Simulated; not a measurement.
# PbS2: how the settings move a single-point run

Aim: see which settings change the result for PbS2, by how much, and at what cost. The cell is built on a prototype (CdCl2 type) and needn't be the phase found in nature.

Method: reference: DFT, PBE, plane waves, PAW.

1 further run of the same task is left out (it didn't finish).

## 1. The system as given

It takes space group R-3m (No. 166, trigonal). The conventional cell has a = 3.820 Å, b = 3.820 Å, c = 17.692 Å, α = 90.00°, β = 90.00°, γ = 120.00°. Pb (site symmetry -3m) is surrounded by 6 S at 2.68 Å. S (site symmetry 3m) has 3 Pb at 2.68 Å as nearest neighbours.

Coordinates:

```cif
data_structure
_symmetry_space_group_name_H-M 'R-3m:H'
_symmetry_Int_Tables_number 166
_cell_length_a 3.8198
_cell_length_b 3.8198
_cell_length_c 17.6922
_cell_angle_alpha 90.000
_cell_angle_beta 90.000
_cell_angle_gamma 120.000
_cell_volume 223.55
loop_
_atom_site_label
_atom_site_type_symbol
_atom_site_symmetry_multiplicity
_atom_site_Wyckoff_symbol
_atom_site_fract_x
_atom_site_fract_y
_atom_site_fract_z
_atom_site_occupancy
Pb1 Pb 3 a 0.00000 0.00000 0.00000 1
S1 S 6 c 0.33333 0.66667 0.91391 1
```

## 2. Reference

Contents of input.yaml:

```yaml
crystal:
  lattice:
    - [1.9098773987, 1.1026682303, 5.8973836042]
    - [-1.9098773987, 1.1026682303, 5.8973836042]
    - [0.0, -2.2053364605, 5.8973836042]
  atoms:
    - { symbol: Pb, position: [0.0, 0.0, 0.0] }
    - { symbol: S, position: [0.2472450479, 0.2472450479, 0.2472450479] }
    - { symbol: S, position: [0.7527549521, 0.7527549521, 0.7527549521] }
kpoints:
  mp_grid: { grid: [6, 6, 6] }
hamiltonian:
  xc: pbe
scf:
  occupations: { method: fermi_dirac, width: 0.02 }
  n_extra_bands: 4
output:
  forces: true
  stress: true
  eigenvalues: true
```

Run with:

```console
$ dft run input.yaml --threads 4 --pin off --max-ram 3686MiB --backend cpu --events-out ev --progress --plain --runs-dir out
```

Excerpt of the output:

```text
[...]
Basis set: ecut = 420 eV, 1459 PW (Γ), FFT grids on a1−a3, a2−a3, a3, exchange–correlation on 54×54×90 points (8 copies of the dense FFT grid, shifted against one another)
[...]
k-points: 32 of 216
[...]
SCF iter   1: F=—  HF=-13710.364832 eV  |F-HF|=—  |Δ(HF+E_count)|=         —  Δρ=1.78e-3  dr2=2.27e-3  ethr=1.77e-3  ⟨swp⟩=7.4  Hψ=3307  notcnv=0
preconditioner: auto → none  [insulator: Δε(μ)=0.110 eV  Ē_g=13.766 eV  σ=0.020 eV  W_gap=0.87  n_scr=16 (ndim 8)  ℏωp=21.9 eV  f_vac=0.027  D(μ)=0.22/eV (n_scr^D=0)  ε∞_Penn≈3.5]
SCF iter   2: F=—  HF=-13710.363307 eV  |F-HF|=—  |Δ(HF+E_count)|=   1.52e-3  Δρ=9.64e-4  dr2=9.03e-4  ethr=8.71e-6  ⟨swp⟩=2.4  Hψ=1349  notcnv=0
[...]
SCF iter   5: F=—  HF=-13710.363330 eV  |F-HF|=—  |Δ(HF+E_count)|=   1.20e-5  Δρ=1.97e-5  dr2=3.79e-7  ethr=3.11e-8  ⟨swp⟩=2.6  Hψ=937  notcnv=0
SCF iter   6: F=-13710.363330 eV  HF=-13710.363330 eV  |F-HF|=1.17e-8  |Δ(HF+E_count)|=   2.88e-8  Δρ=6.50e-6  dr2=3.82e-8  ethr=3.85e-10  ⟨swp⟩=7.0  Hψ=2664  notcnv=0
[...]
SCF converged after 6 iterations
Free energy (F): -13710.363330 eV
[...]
E sigma→0 (E₀):  -13710.363124 eV
[...]
Fermi energy:    6.291768 eV
[...]
  P = ⅓ Tr σ = 2.8536 GPa (28.536 kbar)
[...]
```

Wall time 1.4 s (4 threads of Arm Neoverse N1, shared host); peak memory 0.37 GiB.

## 3. Changing settings: occupations.method methfessel_paxton, occupations.width 0.2

Edit input.yaml of step 2 so:

```diff
@@ -14,3 +14,3 @@
 scf:
-  occupations: { method: fermi_dirac, width: 0.02 }
+  occupations: { method: methfessel_paxton, width: 0.2 }
   n_extra_bands: 4
```

Run with:

```console
$ dft run input.yaml --threads 4 --pin off --max-ram 3686MiB --backend cpu --events-out ev --progress --plain --runs-dir out
```

Log, shortened:

```text
Warning: RAYON_NUM_THREADS=4 ignored (pool sized by the plan → 4); use --threads N
[...]
scf.n_extra_bands = 4 over 13 filled bands (N_el = 26.0): the run solves 17 bands
[...]
Pseudopotentials: kind: paw
Pseudopotential: Pb, paw, valence charge 14, recommended cutoff 420 eV (normal), Pb.paw
Pseudopotential: S, paw, valence charge 6, recommended cutoff 420 eV (normal), S.paw
Functional definition: PBE
[...]
Crystal: 3 atoms, lattice volume = 74.518 Å³
Basis set: ecut = 420 eV, 1459 PW (Γ), FFT grids on a1−a3, a2−a3, a3, exchange–correlation on 54×54×90 points (8 copies of the dense FFT grid, shifted against one another)
Bands: 17, of which v1, the nominal top of the filled ones, is band 13 counted from 1 (12 counted from 0)
Symmetry: 12 space group operations
Space group: R-3m (ITA 166), of the structure as read, at distance tolerance 4.2e-5 Å
k-points: 32 of 216
[...]
SCF iter   1: F=—  HF=-13710.362307 eV  |F-HF|=—  |Δ(HF+E_count)|=         —  Δρ=1.74e-3  dr2=2.09e-3  ethr=1.77e-3  ⟨swp⟩=6.5  Hψ=3130  notcnv=0
[...]
SCF iter   6: F=-13710.360922 eV  HF=-13710.360922 eV  |F-HF|=9.44e-9  |Δ(HF+E_count)|=   9.83e-7  S|Δr|=    0.00e0  Δρ=6.63e-6  dr2=8.26e-8  ethr=3.85e-10  ⟨swp⟩=4.3  Hψ=2936  notcnv=0
[...]
SCF converged after 6 iterations
Stability not checked: this state was not tested for a lower state beside it, because cold or Methfessel-Paxton smearing, or corrected tetrahedra, fill the levels in a way that the test cannot read (fill_not_monotonic; see scf.lower_state_search)
Free energy (F): -13710.360922 eV
[...]
E sigma→0 (E₀):  -13710.362927 eV
Entropy (-TS):   0.008022 eV (2.674 meV/atom)
Fermi energy:    6.262112 eV
Step filling:    the computed levels leave a gap of 0.1054 eV = 0.5 smearing widths at the electron count; against every level under it full and every level over it empty, smearing changes F+E_penalty+E_count by +2.317 meV and its σ→0 estimate by +0.311 meV
[...]
--- Forces (eV/Å), atoms counted from 1 ---
  atom   1  Pb    -0.00000000     0.00000000     0.00000000
  atom   2  S     -0.00000000    -0.00000000    -0.18947974
  atom   3  S      0.00000000     0.00000000     0.18947974
[...]
--- Stress (GPa, compression-positive) ---
        2.987686       0.000000       0.000000
        0.000000       2.987686      -0.000000
       -0.000000      -0.000000       2.540501
  P = ⅓ Tr σ = 2.8386 GPa (28.386 kbar)
--- Band table (eV; the first three rows and the last of 32) ---
  k-point 0: bands = ["-10.1813", "-10.1813", "-10.1243", "-10.0613", "-10.0613", "-7.3900", "-5.3597", "-0.0859", "5.4069", "5.4069", "5.7679", "5.7679", "6.0770", "6.5686", "9.4778", "11.2253", "11.2253"]
[...]
```

It took 1.4 s on 4 threads of Arm Neoverse N1, shared host; peak memory 0.37 GiB.

Changing the smearing hardly moves the energy: +0.1 meV/atom.

## 4. Variant: ecutwfc 600

Edit input.yaml of step 2 so:

```diff
@@ -20 +20,3 @@
   eigenvalues: true
+basis:
+  ecutwfc: 600
```

Run with:

```console
$ dft run input.yaml --threads 4 --pin off --max-ram 3686MiB --backend cpu --events-out ev --progress --plain --runs-dir out
```

Log, shortened:

```text
Warning: RAYON_NUM_THREADS=4 ignored (pool sized by the plan → 4); use --threads N
[...]
scf.n_extra_bands = 4 over 13 filled bands (N_el = 26.0): the run solves 17 bands
[...]
[... 4 set-up lines as earlier in the session ...]
[...]
Crystal: 3 atoms, lattice volume = 74.518 Å³
Basis set: ecut = 600 eV, 2513 PW (Γ), FFT grids on a1−a3, a2−a3, a3, exchange–correlation on 64×64×108 points (8 copies of the dense FFT grid, shifted against one another)
Bands: 17, of which v1, the nominal top of the filled ones, is band 13 counted from 1 (12 counted from 0)
[... 2 set-up lines as earlier in the session ...]
k-points: 32 of 216
[...]
SCF iter   6: F=-13710.364698 eV  HF=-13710.364698 eV  |F-HF|=1.72e-8  |Δ(HF+E_count)|=   6.62e-8  Δρ=6.83e-6  dr2=4.38e-8  ethr=3.85e-10  ⟨swp⟩=7.0  Hψ=2750  notcnv=0
[...]
SCF converged after 6 iterations
Free energy (F): -13710.364698 eV
[...]
E sigma→0 (E₀):  -13710.364492 eV
Entropy (-TS):   -0.000412 eV (-0.137 meV/atom)
Fermi energy:    6.291636 eV
[...]
--- Forces (eV/Å), atoms counted from 1 ---
  atom   1  Pb     0.00000000     0.00000000     0.00000000
  atom   2  S     -0.00000000    -0.00000000    -0.18583507
  atom   3  S     -0.00000000     0.00000000     0.18583507
[...]
--- Stress (GPa, compression-positive) ---
        2.962273       0.000000       0.000000
        0.000000       2.962273      -0.000000
       -0.000000      -0.000000       2.625957
  P = ⅓ Tr σ = 2.8502 GPa (28.502 kbar)
--- Band table (eV; the first three rows and the last of 32) ---
  k-point 0: bands = ["-10.1819", "-10.1819", "-10.1254", "-10.0624", "-10.0624", "-7.3896", "-5.3595", "-0.0847", "5.4062", "5.4062", "5.7672", "5.7672", "6.0801", "6.5701", "9.4777", "11.2250", "11.2250"]
[...]
```

Run time: 2.3 s. Hardware: 4 threads of Arm Neoverse N1, shared host; peak memory 0.42 GiB.

Changing the cutoff leaves the energy as it was (-0.5 meV/atom). Cost: 2.3 s against 1.4 s.

## 5. Changed: xc pbesol

Edit input.yaml of step 2 so:

```diff
@@ -12,3 +12,3 @@
 hamiltonian:
-  xc: pbe
+  xc: pbesol
 scf:
```

Run with:

```console
$ dft run input.yaml --threads 4 --pin off --max-ram 3686MiB --backend cpu --events-out ev --progress --plain --runs-dir out
```

Log, shortened:

```text
Warning: RAYON_NUM_THREADS=4 ignored (pool sized by the plan → 4); use --threads N
[...]
scf.n_extra_bands = 4 over 13 filled bands (N_el = 26.0): the run solves 17 bands
[...]
[... 3 set-up lines as earlier in the session ...]
Functional definition: PBEsol
[...]
Crystal: 3 atoms, lattice volume = 74.518 Å³
Basis set: ecut = 420 eV, 1459 PW (Γ), FFT grids on a1−a3, a2−a3, a3, exchange–correlation on 54×54×90 points (8 copies of the dense FFT grid, shifted against one another)
Bands: 17, of which v1, the nominal top of the filled ones, is band 13 counted from 1 (12 counted from 0)
[... 2 set-up lines as earlier in the session ...]
k-points: 32 of 216
[...]
SCF iter   6: F=-13524.673033 eV  HF=-13524.673033 eV  |F-HF|=9.41e-9  |Δ(HF+E_count)|=   1.85e-8  Δρ=5.83e-6  dr2=2.65e-8  ethr=3.85e-10  ⟨swp⟩=7.0  Hψ=2771  notcnv=0
[...]
SCF converged after 6 iterations
Free energy (F): -13524.673033 eV
[...]
E sigma→0 (E₀):  -13524.672654 eV
Entropy (-TS):   -0.000758 eV (-0.253 meV/atom)
Fermi energy:    6.191113 eV
[...]
--- Forces (eV/Å), atoms counted from 1 ---
  atom   1  Pb     0.00000000     0.00000000    -0.00000000
  atom   2  S     -0.00000000    -0.00000000    -0.03622051
  atom   3  S     -0.00000000     0.00000000     0.03622051
[...]
--- Stress (GPa, compression-positive) ---
       -0.122778       0.000000      -0.000000
        0.000000      -0.122778       0.000000
        0.000000       0.000000      -0.121745
  P = ⅓ Tr σ = -0.1224 GPa (-1.224 kbar)
--- Band table (eV; the first three rows and the last of 32) ---
  k-point 0: bands = ["-10.2274", "-10.2274", "-10.1687", "-10.1037", "-10.1037", "-7.5028", "-5.4335", "-0.2240", "5.3158", "5.3158", "5.6826", "5.6826", "5.9976", "6.4145", "9.2443", "11.0479", "11.0479"]
[...]
```

Wall time 1.6 s (4 threads of Arm Neoverse N1, shared host); peak memory 0.37 GiB.

After a change of functional the difference of the totals has no physical meaning; the pressure goes from 2.9 to -0.1 GPa, the gap on the mesh goes from 0.10 to 0.06 eV and the largest force goes from 0.19 to 0.04 eV/Å. At this fixed cell a lower pressure means that this functional prefers a smaller volume than the reference.

## 6. Changed: occupations.method gaussian, occupations.width 0.05

Edit input.yaml of step 2 so:

```diff
@@ -14,3 +14,3 @@
 scf:
-  occupations: { method: fermi_dirac, width: 0.02 }
+  occupations: { method: gaussian, width: 0.05 }
   n_extra_bands: 4
```

Run with:

```console
$ dft run input.yaml --threads 4 --pin off --max-ram 3686MiB --backend cpu --events-out ev --progress --plain --runs-dir out
```

Log, shortened:

```text
Warning: RAYON_NUM_THREADS=4 ignored (pool sized by the plan → 4); use --threads N
[...]
scf.n_extra_bands = 4 over 13 filled bands (N_el = 26.0): the run solves 17 bands
[...]
[... 4 set-up lines as earlier in the session ...]
[...]
Crystal: 3 atoms, lattice volume = 74.518 Å³
Basis set: ecut = 420 eV, 1459 PW (Γ), FFT grids on a1−a3, a2−a3, a3, exchange–correlation on 54×54×90 points (8 copies of the dense FFT grid, shifted against one another)
Bands: 17, of which v1, the nominal top of the filled ones, is band 13 counted from 1 (12 counted from 0)
[... 2 set-up lines as earlier in the session ...]
k-points: 32 of 216
[...]
SCF iter   6: F=-13710.363302 eV  HF=-13710.363302 eV  |F-HF|=1.19e-8  |Δ(HF+E_count)|=   2.74e-8  Δρ=6.51e-6  dr2=3.82e-8  ethr=3.85e-10  ⟨swp⟩=7.0  Hψ=2721  notcnv=0
[...]
SCF converged after 6 iterations
Free energy (F): -13710.363302 eV
[...]
E sigma→0 (E₀):  -13710.363113 eV
Entropy (-TS):   -0.000379 eV (-0.126 meV/atom)
Fermi energy:    6.290475 eV
[...]
--- Forces (eV/Å), atoms counted from 1 ---
  atom   1  Pb     0.00000000     0.00000000     0.00000000
  atom   2  S     -0.00000000    -0.00000000    -0.18629512
  atom   3  S     -0.00000000     0.00000000     0.18629512
[...]
--- Stress (GPa, compression-positive) ---
        2.965695       0.000000      -0.000000
        0.000000       2.965695      -0.000000
       -0.000000      -0.000000       2.629518
  P = ⅓ Tr σ = 2.8536 GPa (28.536 kbar)
--- Band table (eV; the first three rows and the last of 32) ---
  k-point 0: bands = ["-10.1814", "-10.1814", "-10.1248", "-10.0618", "-10.0618", "-7.3895", "-5.3594", "-0.0846", "5.4062", "5.4062", "5.7673", "5.7673", "6.0802", "6.5703", "9.4778", "11.2251", "11.2251"]
[...]
```

Wall time 1.4 s (4 threads of Arm Neoverse N1, shared host); peak memory 0.37 GiB.

Changing the smearing leaves the energy as it was (0.0 meV/atom).

## 7. Changing settings: mixing.beta 0.05

Edit input.yaml of step 2 so:

```diff
@@ -16,2 +16,4 @@
   n_extra_bands: 4
+  mixing: { beta: 0.05 }
+  max_iter: 96
 output:
```

Run with:

```console
$ dft run input.yaml --threads 4 --pin off --max-ram 3686MiB --backend cpu --events-out ev --progress --plain --runs-dir out
```

Log, shortened:

```text
Warning: RAYON_NUM_THREADS=4 ignored (pool sized by the plan → 4); use --threads N
[...]
scf.n_extra_bands = 4 over 13 filled bands (N_el = 26.0): the run solves 17 bands
[...]
[... 4 set-up lines as earlier in the session ...]
[...]
Crystal: 3 atoms, lattice volume = 74.518 Å³
Basis set: ecut = 420 eV, 1459 PW (Γ), FFT grids on a1−a3, a2−a3, a3, exchange–correlation on 54×54×90 points (8 copies of the dense FFT grid, shifted against one another)
Bands: 17, of which v1, the nominal top of the filled ones, is band 13 counted from 1 (12 counted from 0)
[... 2 set-up lines as earlier in the session ...]
k-points: 32 of 216
[...]
SCF iter   8: F=-13710.363330 eV  HF=-13710.363330 eV  |F-HF|=2.46e-9  |Δ(HF+E_count)|=   7.09e-7  Δρ=2.36e-6  dr2=5.04e-9  ethr=3.85e-10  ⟨swp⟩=4.2  Hψ=2621  notcnv=0
[...]
SCF converged after 8 iterations
Free energy (F): -13710.363330 eV
[...]
E sigma→0 (E₀):  -13710.363124 eV
Entropy (-TS):   -0.000411 eV (-0.137 meV/atom)
Fermi energy:    6.291696 eV
[...]
--- Forces (eV/Å), atoms counted from 1 ---
  atom   1  Pb     0.00000000    -0.00000000    -0.00000000
  atom   2  S     -0.00000000    -0.00000000    -0.18627551
  atom   3  S     -0.00000000     0.00000000     0.18627551
[...]
--- Stress (GPa, compression-positive) ---
        2.965793       0.000000      -0.000000
        0.000000       2.965793      -0.000000
       -0.000000      -0.000000       2.629260
  P = ⅓ Tr σ = 2.8536 GPa (28.536 kbar)
--- Band table (eV; the first three rows and the last of 32) ---
  k-point 0: bands = ["-10.1813", "-10.1813", "-10.1248", "-10.0618", "-10.0618", "-7.3896", "-5.3594", "-0.0846", "5.4062", "5.4062", "5.7672", "5.7672", "6.0801", "6.5703", "9.4778", "11.2251", "11.2251"]
[...]
```

Run time: 1.6 s. Hardware: 4 threads of Arm Neoverse N1, shared host; peak memory 0.37 GiB.

Same state: the changed mixing leaves the energy within 0.5 meV/atom. Cost: 8 SCF cycles against 6.

## 8. Changed: mixing.ndim 2

Edit input.yaml of step 2 so:

```diff
@@ -16,2 +16,4 @@
   n_extra_bands: 4
+  mixing: { ndim: 2 }
+  max_iter: 74
 output:
```

Run with:

```console
$ dft run input.yaml --threads 4 --pin off --max-ram 3686MiB --backend cpu --events-out ev --progress --plain --runs-dir out
```

Log, shortened:

```text
Warning: RAYON_NUM_THREADS=4 ignored (pool sized by the plan → 4); use --threads N
[...]
scf.n_extra_bands = 4 over 13 filled bands (N_el = 26.0): the run solves 17 bands
[...]
[... 4 set-up lines as earlier in the session ...]
[...]
Crystal: 3 atoms, lattice volume = 74.518 Å³
Basis set: ecut = 420 eV, 1459 PW (Γ), FFT grids on a1−a3, a2−a3, a3, exchange–correlation on 54×54×90 points (8 copies of the dense FFT grid, shifted against one another)
Bands: 17, of which v1, the nominal top of the filled ones, is band 13 counted from 1 (12 counted from 0)
[... 2 set-up lines as earlier in the session ...]
k-points: 32 of 216
[...]
SCF iter   7: F=-13710.363330 eV  HF=-13710.363330 eV  |F-HF|=1.61e-8  |Δ(HF+E_count)|=   7.10e-8  Δρ=5.72e-6  dr2=3.89e-8  ethr=3.85e-10  ⟨swp⟩=6.0  Hψ=2476  notcnv=0
[...]
SCF converged after 7 iterations
Free energy (F): -13710.363330 eV
[...]
E sigma→0 (E₀):  -13710.363124 eV
Entropy (-TS):   -0.000411 eV (-0.137 meV/atom)
Fermi energy:    6.291670 eV
[...]
--- Forces (eV/Å), atoms counted from 1 ---
  atom   1  Pb    -0.00000000     0.00000000     0.00000000
  atom   2  S     -0.00000000    -0.00000000    -0.18622922
  atom   3  S      0.00000000     0.00000000     0.18622922
[...]
--- Stress (GPa, compression-positive) ---
        2.965789       0.000000      -0.000000
        0.000000       2.965789      -0.000000
        0.000000      -0.000000       2.629209
  P = ⅓ Tr σ = 2.8536 GPa (28.536 kbar)
--- Band table (eV; the first three rows and the last of 32) ---
  k-point 0: bands = ["-10.1812", "-10.1812", "-10.1247", "-10.0617", "-10.0617", "-7.3896", "-5.3595", "-0.0846", "5.4062", "5.4062", "5.7672", "5.7672", "6.0801", "6.5703", "9.4778", "11.2251", "11.2251"]
[...]
```

Wall time 1.5 s (4 threads of Arm Neoverse N1, shared host); peak memory 0.36 GiB.

The changed mixing doesn't alter the result here (within 0.5 meV/atom). Cost: 7 SCF cycles against 6.

## 9. Comparison

| run | ending | energy change | pressure (GPa) | gap (eV) | force (eV/Å) | cycles | time |
| --- | --- | --- | --- | --- | --- | --- | --- |
| reference | converged | 0 | 2.9 | 0.10 | 0.19 | 6 | 1.4 s |
| 1: occupations.method methfessel_paxton, occupations.width 0.2 | converged | +0.1 meV/atom (σ→0) | 2.8 | 0.11 | 0.19 | 6 | 1.4 s |
| 2: ecutwfc 600 | converged | -0.5 meV/atom | 2.9 | 0.10 | 0.19 | 6 | 2.3 s |
| 3: xc pbesol | converged | not comparable | -0.1 | 0.06 | 0.04 | 6 | 1.6 s |
| 4: occupations.method gaussian, occupations.width 0.05 | converged | 0.0 meV/atom (σ→0) | 2.9 | 0.10 | 0.19 | 6 | 1.4 s |
| 5: mixing.beta 0.05 | converged | 0.0 meV/atom | 2.9 | 0.10 | 0.19 | 8 | 1.6 s |
| 6: mixing.ndim 2 | converged | 0.0 meV/atom | 2.9 | 0.10 | 0.19 | 7 | 1.5 s |

Residual by cycle in the longest SCF loop of each run; runs are numbered as in the table. The quantity is the density residual dr2, in eV.

| cycle | reference | run 1 | run 2 | run 3 | run 4 | run 5 | run 6 |
| --- | --- | --- | --- | --- | --- | --- | --- |
| 1 | 0.00227 | 0.00209 | 0.00223 | 0.0222 | 0.00227 | 0.00227 | 0.00227 |
| 2 | 9.0e-4 | 7.0e-4 | 9.3e-4 | 0.00925 | 9.0e-4 | 0.00178 | 6.0e-4 |
| 3 | 3.6e-4 | 5.5e-5 | 3.4e-4 | 6.2e-4 | 3.6e-4 | 6.6e-4 | 7.5e-5 |
| 4 | 8.1e-6 | 4.2e-6 | 9.0e-6 | 1.6e-5 | 8.1e-6 | 3.9e-4 | 5.3e-6 |
| 5 | 3.8e-7 | 7.6e-7 | 4.6e-7 | 5.1e-7 | 3.8e-7 | 4.2e-5 | 8.9e-7 |
| 6 | 3.8e-8 | 8.3e-8 | 4.4e-8 | 2.6e-8 | 3.8e-8 | 1.3e-5 | 2.2e-7 |
| 7 | - | - | - | - | - | 2.3e-6 | 3.9e-8 |
| 8 | - | - | - | - | - | 5.0e-9 | - |

**Reading.** The pressure spans -0.1 to 2.9 GPa over the reference and the converged variants. The gap spans 0.06 to 0.11 eV over the reference and the converged variants. The gap of the reference lacks spin-orbit coupling, though the cell holds Pb.
